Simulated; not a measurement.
# Ag2CO3: the cost of one run

Program: an electronic-structure code. Level of theory: DFT PBEsol, scalar-relativistic, plane waves, PAW. These are calculated values, not measurements.

### Step 1. Starting point

The structure is monoclinic, space group P2_1/m (No. 11). The conventional cell has a = 3.255 Å, b = 9.553 Å, c = 4.852 Å, α = 90.00°, β = 91.96°, γ = 90.00°. Ag (site symmetry 1) has 3 O at 2.23 to 2.44 Å as nearest neighbours. C (site symmetry m) is surrounded by 3 O at 1.27 to 1.30 Å. O (site symmetry m) is surrounded by 1 C at 1.30 Å. O (site symmetry 1) is surrounded by 1 C at 1.27 Å.

As a file:

```
CELL_PARAMETERS angstrom
3.25500 0.00000 0.00000
0.00000 9.55300 0.00000
-0.16595 0.00000 4.84916
ATOMIC_POSITIONS crystal
Ag 0.21910 0.92190 0.21090
Ag 0.78090 0.42190 0.78910
Ag 0.78090 0.07810 0.78910
Ag 0.21910 0.57810 0.21090
C 0.26100 0.25000 0.27000
C 0.73900 0.75000 0.73000
O 0.88900 0.75000 0.98200
O 0.11100 0.25000 0.01800
O 0.33400 0.36580 0.39000
O 0.66600 0.86580 0.61000
O 0.66600 0.63420 0.61000
O 0.33400 0.13420 0.39000
```

Source of the structure: the Crystallography Open Database.

(A quick probe on a coarse mesh, which set the mesh and smearing, is not shown.)

### Step 3. Rough relaxation on the coarse mesh

input.yaml reads:

```yaml
crystal:
  lattice:
    - [3.255, 0.0, 0.0]
    - [0.0, 9.553, 0.0]
    - [-0.1659470455, 0.0, 4.8491613273]
  atoms:
    - { symbol: Ag, position: [0.2191, 0.9219, 0.2109] }
    - { symbol: Ag, position: [0.7809, 0.4219, 0.7891] }
    - { symbol: Ag, position: [0.7809, 0.0781, 0.7891] }
    - { symbol: Ag, position: [0.2191, 0.5781, 0.2109] }
    - { symbol: C, position: [0.261, 0.25, 0.27] }
    - { symbol: C, position: [0.739, 0.75, 0.73] }
    - { symbol: O, position: [0.889, 0.75, 0.982] }
    - { symbol: O, position: [0.111, 0.25, 0.018] }
    - { symbol: O, position: [0.334, 0.3658, 0.39] }
    - { symbol: O, position: [0.666, 0.8658, 0.61] }
    - { symbol: O, position: [0.666, 0.6342, 0.61] }
    - { symbol: O, position: [0.334, 0.1342, 0.39] }
basis:
  ecutwfc: 420
kpoints:
  mp_grid: { grid: [6, 2, 4] }
hamiltonian:
  xc: pbesol
scf:
  occupations: { method: gaussian, width: 0.1 }
output:
  forces: true
  stress: true
  eigenvalues: true
relax:
  adjacent_minimum: "off"
  f_tol: 0.05
  max_steps: 80
  cell: { stress_tol: 0.5 }
```

The run is started by

```
> dft run input.yaml --threads 4 --pin off --max-ram 12288MiB --backend cpu --events-out ev --progress --plain --runs-dir out
```

**Question.** How long does this run take on 4 threads of Arm Neoverse V1, shared host, and how much memory does it need?

About 44 s, with a peak of 0.67 GiB.
